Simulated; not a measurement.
# CuRe3: one candidate of a structure search

Where does this trial cell of CuRe3 go when cell and atoms are let free?

Computed with an electronic-structure code (DFT PBE, scalar-relativistic, plane waves, PAW, unless a step's input says otherwise).

## (1) Starting point

Symmetry: Pm-3m, No. 221, cubic system. The conventional cell has a = 4.024 Å, b = 4.024 Å, c = 4.024 Å, α = 90.00°, β = 90.00°, γ = 90.00°. Cu (site symmetry m-3m) has 12 Re at 2.85 Å as nearest neighbours. Around Re (site symmetry 4/mmm) lie 4 Cu at 2.85 Å and 8 Re at 2.85 Å.

As a file:

```
CELL_PARAMETERS angstrom
4.02364 0.00000 0.00000
0.00000 4.02364 0.00000
0.00000 0.00000 4.02364
ATOMIC_POSITIONS crystal
Cu 0.00000 0.00000 0.00000
Re 0.00000 0.50000 0.50000
Re 0.50000 0.00000 0.50000
Re 0.50000 0.50000 0.00000
```

The cell is invented: species swapped into a database cell of TaCo3 (Pm-3m, No. 221), with Cu on the Ta sites and Re on the Co sites. Lengths come from tabulated atomic sizes and are only a guess.

## (2) A first look at the guess

input.yaml reads:

```yaml
crystal:
  lattice:
    - [4.02363617, 0.0, 0.0]
    - [0.0, 4.02363617, 0.0]
    - [0.0, 0.0, 4.02363617]
  atoms:
    - { symbol: Cu, position: [0.0, 0.0, 0.0] }
    - { symbol: Re, position: [0.0, 0.5, 0.5] }
    - { symbol: Re, position: [0.5, 0.0, 0.5] }
    - { symbol: Re, position: [0.5, 0.5, 0.0] }
basis:
  ecutwfc: 420
kpoints:
  mp_grid: { grid: [4, 4, 4] }
hamiltonian:
  xc: pbe
scf:
  occupations: { method: gaussian, width: 0.1 }
  lower_state_search: "off"
output:
  forces: true
  stress: true
  eigenvalues: true
```

Run with:

```console
> dft run input.yaml --threads 1 --pin off --max-ram 2048MiB --backend cpu --events-out ev --progress --plain --runs-dir out
```

Output (excerpt; [...] marks lines left out):

```text
Warning: RAYON_NUM_THREADS=1 ignored (pool sized by the plan → 1); use --threads N
[...]
Pseudopotentials: kind: paw
Pseudopotential: Cu, paw, valence charge 19, recommended cutoff 420 eV (normal), Cu.paw
Pseudopotential: Re, paw, valence charge 15, recommended cutoff 420 eV (normal), Re.paw
Functional definition: PBE
[...]
Crystal: 4 atoms, lattice volume = 65.141 Å³
Basis set: ecut = 420 eV, 1309 PW (Γ), exchange–correlation on 54×54×54 points (8 copies of the dense FFT grid, shifted against one another)
Bands: 39, of which v1, the nominal top of the filled ones, is band 32 counted from 1 (31 counted from 0)
Symmetry: 48 space group operations
Space group: Pm-3m (ITA 221), of the structure as read, at distance tolerance 4.0e-5 Å
[...]
SCF converged after 7 iterations
Free energy (F): -39227.500564 eV
[...]
E sigma→0 (E₀):  -39227.493698 eV
Entropy (-TS):   -0.013731 eV (-3.433 meV/atom)
Fermi energy:    19.323327 eV
[...]
--- Forces (eV/Å), atoms counted from 1 ---
  atom   1  Cu     0.00000000    -0.00000000     0.00000000
  atom   2  Re     0.00000000    -0.00000000    -0.00000000
  atom   3  Re     0.00000000    -0.00000000     0.00000000
  atom   4  Re     0.00000000     0.00000000     0.00000000
[...]
--- Stress (GPa, compression-positive) ---
      -31.507962      -0.000000       0.000000
        0.000000     -31.507962       0.000000
       -0.000000       0.000000     -31.507962
  P = ⅓ Tr σ = -31.5080 GPa (-315.080 kbar)
--- Band table (eV; the first three rows and the last of 10) ---
[...]
```

Wall time 2.1 s (1 thread of Arm Neoverse V1, shared host); peak memory 0.31 GiB.

From the probe: pressure -31.5 GPa, largest force 0.00 eV/Å, gap on this mesh none (metal). A cheap, loose relaxation comes first.

## (3) A loose first relaxation

input.yaml: that of step 2 with these lines changed.

```diff
@@ -23 +23,6 @@
   eigenvalues: true
+relax:
+  adjacent_minimum: "off"
+  f_tol: 0.04
+  max_steps: 70
+  cell: { stress_tol: 0.4 }
```

Run with:

```console
> dft run input.yaml --threads 1 --pin off --max-ram 2048MiB --backend cpu --events-out ev --progress --plain --runs-dir out
```

Output:

```text
Warning: RAYON_NUM_THREADS=1 ignored (pool sized by the plan → 1); use --threads N
Engine: dft, aarch64-unknown-linux-gnu
Pseudopotentials: kind: paw
Pseudopotential: Cu, paw, valence charge 19, recommended cutoff 420 eV (normal), Cu.paw
Pseudopotential: Re, paw, valence charge 15, recommended cutoff 420 eV (normal), Re.paw
Functional definition: PBE
  parameter kappa = 0.804
  parameter beta = 0.06672455060314922
  exchange = pbe_x(kappa = kappa, mu = beta*pi^2/3)
  correlation = pbe_c(beta = beta)
Crystal: 4 atoms, lattice volume = 65.141 Å³
Basis set: ecut = 420 eV, 1309 PW (Γ), exchange–correlation on 54×54×54 points (8 copies of the dense FFT grid, shifted against one another)
Bands: 39, of which v1, the nominal top of the filled ones, is band 32 counted from 1 (31 counted from 0)
Symmetry: 48 space group operations
Space group: Pm-3m (ITA 221), of the structure as read, at distance tolerance 4.0e-5 Å
k-points: 10 of 64
Non-local potential: Cu, projectors of the file, l = 0: 3, l = 1: 2, l = 2: 3, l = 3: 1
Non-local potential: Re, projectors of the file, l = 0: 3, l = 1: 2, l = 2: 2, l = 3: 1
PAW form: soft (Blöchl's): semilocal exchange-correlation on the pseudo side does not see the compensation charge
PAW one-centre angular grid: Cu, 590 points (default); XC on 64 Gauss nodes
PAW one-centre angular grid: Re, 590 points (default); XC on 64 Gauss nodes
Initial density: superposition of atomic densities (neutral atoms: chi_scale 0, normalization atom), corrected by the library's trained network
Initial wavefunctions: pseudopotential atomic-orbital guess
Functional: x = pbe(κ = 0.804, μ = 0.2195149727645171), c = pbe(β = 0.06672455060314922)
SCF iter   1: F=—  HF=-39227.505760 eV  |F-HF|=—  |Δ(HF+E_count)|=         —  Δρ=1.19e-2  dr2=5.68e-2  ethr=1.77e-3  ⟨swp⟩=4.7  Hψ=1218  notcnv=0
preconditioner: auto → Kerker (q_TF=auto, 2.720 Å⁻¹)  [metal: Δε(μ)=0.055 eV  Ē_g=4.997 eV  σ=0.100 eV  W_gap=0.30  n_scr=26 (ndim 8)  ℏωp=26.0 eV  f_vac=0.000  D(μ)=2.71/eV (n_scr^D=26)]
SCF iter   2: F=—  HF=-39227.501571 eV  |F-HF|=—  |Δ(HF+E_count)|=   4.19e-3  Δρ=3.63e-3  dr2=4.82e-3  ethr=8.88e-5  ⟨swp⟩=2.1  Hψ=617  notcnv=0  defer=1
SCF iter   3: F=—  HF=-39227.500802 eV  |F-HF|=—  |Δ(HF+E_count)|=   7.69e-4  Δρ=2.09e-3  dr2=2.12e-3  ethr=7.53e-6  ⟨swp⟩=2.3  Hψ=615  notcnv=0  defer=1
SCF iter   4: F=—  HF=-39227.500567 eV  |F-HF|=—  |Δ(HF+E_count)|=   2.36e-4  Δρ=2.83e-4  dr2=4.27e-5  ethr=3.32e-6  ⟨swp⟩=2.0  Hψ=463  notcnv=0  defer=1
SCF iter   5: F=—  HF=-39227.500564 eV  |F-HF|=—  |Δ(HF+E_count)|=   2.95e-6  Δρ=1.39e-4  dr2=8.46e-6  ethr=6.67e-8  ⟨swp⟩=2.0  Hψ=687  notcnv=0  defer=1
SCF iter   6: F=—  HF=-39227.500564 eV  |F-HF|=—  |Δ(HF+E_count)|=   4.07e-8  Δρ=2.52e-5  dr2=3.49e-7  ethr=1.32e-8  ⟨swp⟩=2.0  Hψ=436  notcnv=0  defer=1
SCF iter   7: F=-39227.500564 eV  HF=-39227.500564 eV  |F-HF|=2.32e-8  |Δ(HF+E_count)|=   1.08e-7  Δρ=5.67e-6  dr2=3.15e-8  ethr=1.56e-10  ⟨swp⟩=6.2  Hψ=1499  notcnv=0
SCF 1 converged in 7 iterations: F = -39227.500564 eV  dr2 = 3.15e-8
relax step   1: F+E_penalty+E_count = -39227.50056381 eV  Δ(F+E_penalty+E_count) = +0.000e0 eV  max|allowed force component| = 3.178e-29 eV/Å  Δτ_max = 0.0000 Å  P = -31.508 GPa  Ω = 65.141 Å³  (7 SCF iters, dr2 threshold 1.00e-7 eV, accepted)
Crystal: 4 atoms, lattice volume = 56.071 Å³
Basis set: ecut = 420 eV, 1045 PW (Γ), exchange–correlation on 54×54×54 points (8 copies of the dense FFT grid, shifted against one another)
Initial density: handed on by an earlier stage of this run
Initial wavefunctions: those handed on with the density
SCF iter   1: F=—  HF=-39228.732995 eV  |F-HF|=—  |Δ(HF+E_count)|=         —  Δρ=7.65e-2  dr2=2.80e0  ethr=3.10e-3  ⟨swp⟩=5.2  Hψ=1412  notcnv=0
preconditioner: auto → Resta (q_TF=auto, 2.789 Å⁻¹)  ε∞=24.2  [insulator: Δε(μ)=0.143 eV  Ē_g=5.828 eV  σ=0.100 eV  W_gap=0.62  n_scr=18 (ndim 8)  ℏωp=28.1 eV  f_vac=0.000  D(μ)=1.51/eV (n_scr^D=6)  ε∞_Penn≈24.2]
SCF iter   2: F=—  HF=-39228.510931 eV  |F-HF|=—  |Δ(HF+E_count)|=   2.22e-1  Δρ=2.14e-2  dr2=3.39e-1  ethr=3.10e-3  ⟨swp⟩=2.0  Hψ=528  notcnv=0  defer=5
preconditioner: auto → Kerker (q_TF=auto, 2.789 Å⁻¹)  [metal: Δε(μ)=0.077 eV  Ē_g=5.952 eV  σ=0.100 eV  W_gap=0.41  n_scr=18 (ndim 8)  ℏωp=28.1 eV  f_vac=0.000  D(μ)=2.04/eV (n_scr^D=18)]
SCF iter   3: F=—  HF=-39228.466278 eV  |F-HF|=—  |Δ(HF+E_count)|=   4.47e-2  Δρ=1.05e-2  dr2=9.57e-2  ethr=5.30e-4  ⟨swp⟩=2.0  Hψ=407  notcnv=0  defer=7
SCF iter   4: F=—  HF=-39228.455566 eV  |F-HF|=—  |Δ(HF+E_count)|=   1.07e-2  Δρ=1.69e-3  dr2=3.73e-3  ethr=1.49e-4  ⟨swp⟩=2.0  Hψ=510  notcnv=0  defer=8
SCF iter   5: F=—  HF=-39228.455636 eV  |F-HF|=—  |Δ(HF+E_count)|=   7.06e-5  Δρ=4.10e-4  dr2=1.10e-4  ethr=5.83e-6  ⟨swp⟩=1.9  Hψ=478  notcnv=0  defer=8
SCF iter   6: F=—  HF=-39228.455601 eV  |F-HF|=—  |Δ(HF+E_count)|=   3.48e-5  Δρ=1.22e-4  dr2=5.67e-6  ethr=1.72e-7  ⟨swp⟩=2.1  Hψ=694  notcnv=0  defer=8
SCF iter   7: F=-39228.455601 eV  HF=-39228.455601 eV  |F-HF|=1.30e-7  |Δ(HF+E_count)|=   2.30e-7  Δρ=1.79e-5  dr2=1.37e-7  ethr=6.25e-10  ⟨swp⟩=6.2  Hψ=1533  notcnv=0
SCF 2 converged in 7 iterations: F = -39228.455601 eV  dr2 = 1.37e-7
relax step   2: F+E_penalty+E_count = -39228.45560097 eV  Δ(F+E_penalty+E_count) = -9.550e-1 eV  max|allowed force component| = 4.076e-30 eV/Å  Δτ_max = 0.0000 Å  P = +3.232 GPa  Ω = 56.071 Å³  energy of the carried Pulay correction = +7.551e-3 eV  (7 SCF iters, dr2 threshold 4.00e-7 eV, accepted)
Crystal: 4 atoms, lattice volume = 56.807 Å³
Basis set: ecut = 420 eV, 1141 PW (Γ), exchange–correlation on 54×54×54 points (8 copies of the dense FFT grid, shifted against one another)
iter 1 solved again at ethr=3.05e-5 eV; its pass at ethr=3.10e-3 eV (dr2=1.95e-2 eV) is discarded
SCF iter   1: F=—  HF=-39228.462590 eV  |F-HF|=—  |Δ(HF+E_count)|=         —  Δρ=6.28e-3  dr2=1.95e-2  ethr=3.05e-5  ⟨swp⟩=1.0  Hψ=1609  notcnv=0
preconditioner: auto → Kerker (q_TF=auto, 2.783 Å⁻¹)  [metal: Δε(μ)=0.047 eV  Ē_g=5.991 eV  σ=0.100 eV  W_gap=0.25  n_scr=18 (ndim 8)  ℏωp=27.9 eV  f_vac=0.000  D(μ)=2.46/eV (n_scr^D=18)]
SCF iter   2: F=—  HF=-39228.460654 eV  |F-HF|=—  |Δ(HF+E_count)|=   1.94e-3  Δρ=1.07e-3  dr2=1.25e-3  ethr=3.05e-5  ⟨swp⟩=2.0  Hψ=435  notcnv=0
SCF iter   3: F=—  HF=-39228.460321 eV  |F-HF|=—  |Δ(HF+E_count)|=   3.33e-4  Δρ=8.89e-4  dr2=7.39e-4  ethr=1.96e-6  ⟨swp⟩=2.0  Hψ=461  notcnv=0
SCF iter   4: F=—  HF=-39228.460226 eV  |F-HF|=—  |Δ(HF+E_count)|=   9.50e-5  Δρ=2.14e-4  dr2=2.14e-5  ethr=1.15e-6  ⟨swp⟩=2.0  Hψ=472  notcnv=0
SCF iter   5: F=—  HF=-39228.460228 eV  |F-HF|=—  |Δ(HF+E_count)|=   1.43e-6  Δρ=6.11e-5  dr2=3.50e-6  ethr=3.34e-8  ⟨swp⟩=2.0  Hψ=684  notcnv=0
SCF iter   6: F=-39228.460228 eV  HF=-39228.460228 eV  |F-HF|=2.69e-8  |Δ(HF+E_count)|=   1.36e-7  Δρ=6.58e-6  dr2=2.74e-8  ethr=6.25e-10  ⟨swp⟩=3.2  Hψ=1384  notcnv=0
SCF 3 converged in 6 iterations: F = -39228.460228 eV  dr2 = 2.74e-8
relax step   3: F+E_penalty+E_count = -39228.46022753 eV  Δ(F+E_penalty+E_count) = -4.627e-3 eV  max|allowed force component| = 7.363e-30 eV/Å  Δτ_max = 0.0000 Å  P = -0.883 GPa  Ω = 56.807 Å³  energy of the carried Pulay correction = +6.897e-3 eV  (6 SCF iters, dr2 threshold 4.00e-7 eV, accepted)
Crystal: 4 atoms, lattice volume = 56.647 Å³
iter 1 solved again at ethr=1.42e-6 eV; its pass at ethr=3.10e-3 eV (dr2=9.07e-4 eV) is discarded
SCF iter   1: F=—  HF=-39228.460941 eV  |F-HF|=—  |Δ(HF+E_count)|=         —  Δρ=1.38e-3  dr2=9.40e-4  ethr=1.42e-6  ⟨swp⟩=1.7  Hψ=1231  notcnv=0
preconditioner: auto → Kerker (q_TF=auto, 2.784 Å⁻¹)  [metal: Δε(μ)=0.045 eV  Ē_g=5.980 eV  σ=0.100 eV  W_gap=0.24  n_scr=18 (ndim 8)  ℏωp=27.9 eV  f_vac=0.000  D(μ)=2.50/eV (n_scr^D=18)]
SCF iter   2: F=—  HF=-39228.460851 eV  |F-HF|=—  |Δ(HF+E_count)|=   8.99e-5  Δρ=2.51e-4  dr2=6.44e-5  ethr=1.42e-6  ⟨swp⟩=2.0  Hψ=430  notcnv=0
SCF iter   3: F=—  HF=-39228.460820 eV  |F-HF|=—  |Δ(HF+E_count)|=   3.05e-5  Δρ=1.88e-4  dr2=3.30e-5  ethr=1.01e-7  ⟨swp⟩=2.2  Hψ=471  notcnv=0
SCF iter   4: F=—  HF=-39228.460816 eV  |F-HF|=—  |Δ(HF+E_count)|=   3.92e-6  Δρ=4.11e-5  dr2=1.05e-6  ethr=5.16e-8  ⟨swp⟩=2.0  Hψ=463  notcnv=0
iter 5 did not close the SCF: its close was put off for the readings that it lacked (scf_convergence_deferred on its scf_iter line)
SCF iter   5: F=-39228.460817 eV  HF=-39228.460817 eV  |F-HF|=2.28e-8  |Δ(HF+E_count)|=   4.10e-7  Δρ=8.12e-6  dr2=6.81e-8  ethr=1.64e-9  ⟨swp⟩=2.0  Hψ=684  notcnv=0
SCF iter   6: F=-39228.460817 eV  HF=-39228.460817 eV  |F-HF|=1.99e-9  |Δ(HF+E_count)|=   5.67e-9  Δρ=1.92e-6  dr2=3.12e-9  ethr=1.06e-10  ⟨swp⟩=2.0  Hψ=1242  notcnv=0
SCF 4 converged in 6 iterations: F = -39228.460817 eV  dr2 = 3.12e-9
relax step   4: F+E_penalty+E_count = -39228.46081682 eV  Δ(F+E_penalty+E_count) = -5.893e-4 eV  max|allowed force component| = 1.026e-29 eV/Å  Δτ_max = 0.0000 Å  P = -0.016 GPa  Ω = 56.647 Å³  energy of the carried Pulay correction = +7.038e-3 eV  (6 SCF iters, dr2 threshold 4.00e-7 eV, accepted)
Initial wavefunctions: pseudopotential atomic-orbital guess (no wavefunctions were taken with the density)
iter 1 solved again at ethr=4.90e-8 eV; its pass at ethr=3.10e-3 eV (dr2=3.14e-5 eV) is discarded
SCF iter   1: F=—  HF=-39228.454021 eV  |F-HF|=—  |Δ(HF+E_count)|=         —  Δρ=5.24e-4  dr2=2.12e-5  ethr=4.90e-8  ⟨swp⟩=3.0  Hψ=2328  notcnv=0
preconditioner: auto → Kerker (q_TF=auto, 2.784 Å⁻¹)  [metal: Δε(μ)=0.044 eV  Ē_g=5.985 eV  σ=0.100 eV  W_gap=0.24  n_scr=18 (ndim 8)  ℏωp=27.9 eV  f_vac=0.000  D(μ)=2.49/eV (n_scr^D=18)]
SCF iter   2: F=—  HF=-39228.453997 eV  |F-HF|=—  |Δ(HF+E_count)|=   2.39e-5  Δρ=3.14e-4  dr2=1.62e-5  ethr=3.32e-8  ⟨swp⟩=2.9  Hψ=724  notcnv=0
SCF iter   3: F=—  HF=-39228.453987 eV  |F-HF|=—  |Δ(HF+E_count)|=   9.65e-6  Δρ=7.31e-5  dr2=5.12e-7  ethr=2.53e-8  ⟨swp⟩=1.4  Hψ=501  notcnv=0
SCF iter   4: F=—  HF=-39228.453998 eV  |F-HF|=—  |Δ(HF+E_count)|=   1.03e-5  Δρ=1.05e-5  dr2=4.66e-8  ethr=8.00e-10  ⟨swp⟩=2.0  Hψ=701  notcnv=0
SCF iter   5: F=—  HF=-39228.453998 eV  |F-HF|=—  |Δ(HF+E_count)|=   3.13e-8  Δρ=3.87e-6  dr2=3.54e-9  ethr=7.29e-11  ⟨swp⟩=2.0  Hψ=685  notcnv=0
SCF iter   6: F=-39228.453998 eV  HF=-39228.453998 eV  |F-HF|=1.82e-10  |Δ(HF+E_count)|=  3.86e-10  Δρ=9.02e-7  dr2=3.10e-10  ethr=4.00e-12  ⟨swp⟩=4.0  Hψ=1195  notcnv=0
SCF 5 converged in 6 iterations: F = -39228.453998 eV  dr2 = 3.10e-10
relax step   5: F+E_penalty+E_count = -39228.45399777 eV  Δ(F+E_penalty+E_count) = +6.819e-3 eV  max|allowed force component| = 4.799e-30 eV/Å  Δτ_max = 0.0000 Å  P = -0.026 GPa  Ω = 56.647 Å³  stress off target by 2.60e-2 GPa  SCF on the basis re-selected at this cell (its energy is not comparable with the rows above)  (6 SCF iters)
basis re-selected at this cell: Δ(F+E_penalty+E_count) = +6.819e-3 eV, ΔP = -0.010 GPa vs the last step (what re-selecting the basis moved, of the pressure what is left beyond the Pulay correction that the steps carried, after the strain that the cell walked since its last selection, with what the two solves' SCF thresholds leave and, on support functions, any second-order correction that the steps lacked; it is no measure of the basis error at this ecutwfc). This SCF's stress stands 2.60e-2 GPa from its target on what of the cell is left free (relax.cell.stress_tol is 4.00e-1 GPa) and its largest allowed force component is 4.80e-30 eV/Å (relax.f_tol is 4.00e-2 eV/Å): within both
SCF converged after 6 iterations
Free energy (F): -39228.453998 eV
Harris-Foulkes:  -39228.453998 eV  (|F-HF|=1.82e-10)
Internal energy: -39228.441526 eV  (E = F + TS)
E sigma→0 (E₀):  -39228.447762 eV
Entropy (-TS):   -0.012471 eV (-3.118 meV/atom)
Fermi energy:    22.917889 eV
--- Per-component energies (eV) ---
  E_band       = -562.219869
  E_kinetic    = 1919.276123
  E_local      = -6666.372202  (includes V_loc(G=0)·N_el)
  E_nonlocal   = 528.421406
  E_hartree    = 2776.009793
  E_xc         = -1301.395809
  E_vxc        = -1027.808951  (∫ρ·V_xc dr)
  E_paw        = -27632.185788  (= ΣΔE_a)
  E_vpaw       = -867.754793  (= ΣTr[D̂ρ^β])
  E_aug_tail   = 0.000022  (compensation charges beyond the density's cutoff)
  E_ewald      = -8852.195073
  E_smearing   = -0.012471  (= −TS)
  E_closure    = -0.000000  (closes the sum)
  Σ components = -39228.453998   (vs F -39228.453998, Δ=0.00e0)
--- Forces (eV/Å), atoms counted from 1 ---
  atom   1  Cu     0.00000000    -0.00000000     0.00000000
  atom   2  Re     0.00000000     0.00000000     0.00000000
  atom   3  Re     0.00000000     0.00000000    -0.00000000
  atom   4  Re     0.00000000     0.00000000     0.00000000
  max |Σ_I F_I| component: 1.87e-29 eV/Å
--- Stress (GPa, compression-positive) ---
       -0.026015       0.000000       0.000000
       -0.000000      -0.026015       0.000000
        0.000000       0.000000      -0.026015
  P = ⅓ Tr σ = -0.0260 GPa (-0.260 kbar)
--- Band table (eV; the first three rows and the last of 10) ---
  k-point 0: bands = ["-91.0053", "-57.6445", "-57.5070", "-57.5070", "-48.3499", "-48.3499", "-48.3499", "-19.9485", "-19.9485", "-19.9485", "-19.3538", "-19.3538", "-19.3538", "-19.0413", "-19.0413", "-19.0413", "12.4457", "15.3291", "16.4272", "16.4272", "16.8335", "16.8335", "16.8335", "19.3806", "19.3806", "19.3806", "20.4858", "20.4858", "23.4620", "23.4620", "23.4620", "24.5489", "24.5489", "24.5489", "24.9833", "24.9833", "26.5594", "27.3280", "27.3280"]
  k-point 1: bands = ["-91.0052", "-57.6271", "-57.5245", "-57.5069", "-48.3499", "-48.3499", "-48.3499", "-19.8784", "-19.8784", "-19.8297", "-19.3815", "-19.3815", "-19.3626", "-19.1894", "-19.0905", "-19.0905", "13.3393", "15.9507", "16.6305", "17.0555", "17.1884", "17.3673", "17.3673", "19.0187", "19.5631", "19.5631", "19.8983", "20.6942", "21.6561", "21.6561", "22.6096", "23.1424", "23.6696", "24.2429", "24.2429", "24.7632", "25.3984", "27.3322", "28.6108"]
  k-point 2: bands = ["-91.0052", "-57.5988", "-57.5528", "-57.5068", "-48.3499", "-48.3499", "-48.3499", "-19.7844", "-19.7844", "-19.5336", "-19.5148", "-19.4361", "-19.4361", "-19.3714", "-19.1368", "-19.1368", "15.1677", "15.7238", "17.1748", "17.8209", "18.0908", "18.0920", "18.5569", "18.5569", "18.9407", "18.9407", "19.1135", "21.0554", "21.0554", "21.3256", "21.3661", "21.8825", "22.8694", "22.9207", "22.9207", "23.0524", "25.1076", "27.3364", "29.5675"]
  k-point 9: bands = ["-91.0052", "-57.5523", "-57.5523", "-57.5523", "-48.3501", "-48.3501", "-48.3501", "-20.2876", "-19.8371", "-19.8371", "-19.8371", "-19.0996", "-19.0996", "-19.0445", "-19.0445", "-19.0445", "15.4618", "16.0576", "16.0576", "16.0576", "18.8355", "18.8355", "19.1849", "19.1849", "19.1849", "20.4002", "20.4002", "20.4002", "21.9981", "21.9981", "21.9981", "22.8771", "23.0874", "23.0874", "23.0874", "24.2106", "24.2106", "26.5675", "26.5675"]
--- Relaxed structure (4 steps of the walk, 4 accepted, 1 SCFs on fresh bases) ---
  F+E_penalty+E_count = -39228.45399777 eV   max|allowed force component| = 4.799e-30 eV/Å   (the final SCF, on the basis selected at the relaxed cell)
  cell:  # Å, volume = 56.6472 Å³
    - [3.840544231723706, -1.5407439555097887e-33, 0.0]
    - [-1.5407439555097887e-33, 3.840544231723706, 2.5679065925163143e-34]
    - [0.0, 2.5679065925163143e-34, 3.840544231723706]
  atoms:
    - { symbol: Cu, position: [8.226867321134572e-36, -2.3060158400193125e-36, -6.232475243288183e-37] }
    - { symbol: Re, position: [-5.484578214094578e-36, 0.5, 0.5] }
    - { symbol: Re, position: [0.5, 2.9292633643466155e-36, 0.5] }
    - { symbol: Re, position: [0.5, 0.5, 6.232475243297326e-37] }
```

Run time: 9.2 s. Hardware: 1 thread of Arm Neoverse V1, shared host; peak memory 0.33 GiB.

Relaxation path:

| step | E - E(step 1) (eV/cell) | largest force component (eV/Å) | pressure (GPa) | volume (Å³) |
| --- | --- | --- | --- | --- |
| 1 | 0.0000 | 0.0000 | -31.51 | 65.14 |
| 2 | -0.9550 | 0.0000 | 3.23 | 56.07 |
| 3 | -0.9597 | 0.0000 | -0.88 | 56.81 |
| 4 | -0.9603 | 0.0000 | -0.02 | 56.65 |
| 5 | -0.9534 | 0.0000 | -0.03 | 56.65 |

Step 1 is the start. Step 5 repeats the geometry before it on a plane-wave basis chosen anew for that cell, so its energy need not be comparable with the rows above.

|  | before | after | change |
| --- | --- | --- | --- |
| a (Å) | 4.024 | 3.841 | -4.6 % |
| b (Å) | 4.024 | 3.841 | -4.6 % |
| c (Å) | 4.024 | 3.841 | -4.6 % |
| volume (Å³/atom) | 16.29 | 14.16 | -13.0 % |
| shortest distance (Å) | 2.845 | 2.716 | -4.6 % |
| space group (0.01 Å) | Pm-3m | Pm-3m | same |

Forces and stress were held to the start's 48 operations: a distortion of lower symmetry was not tested.

(Part 1 of 3 ends here.)
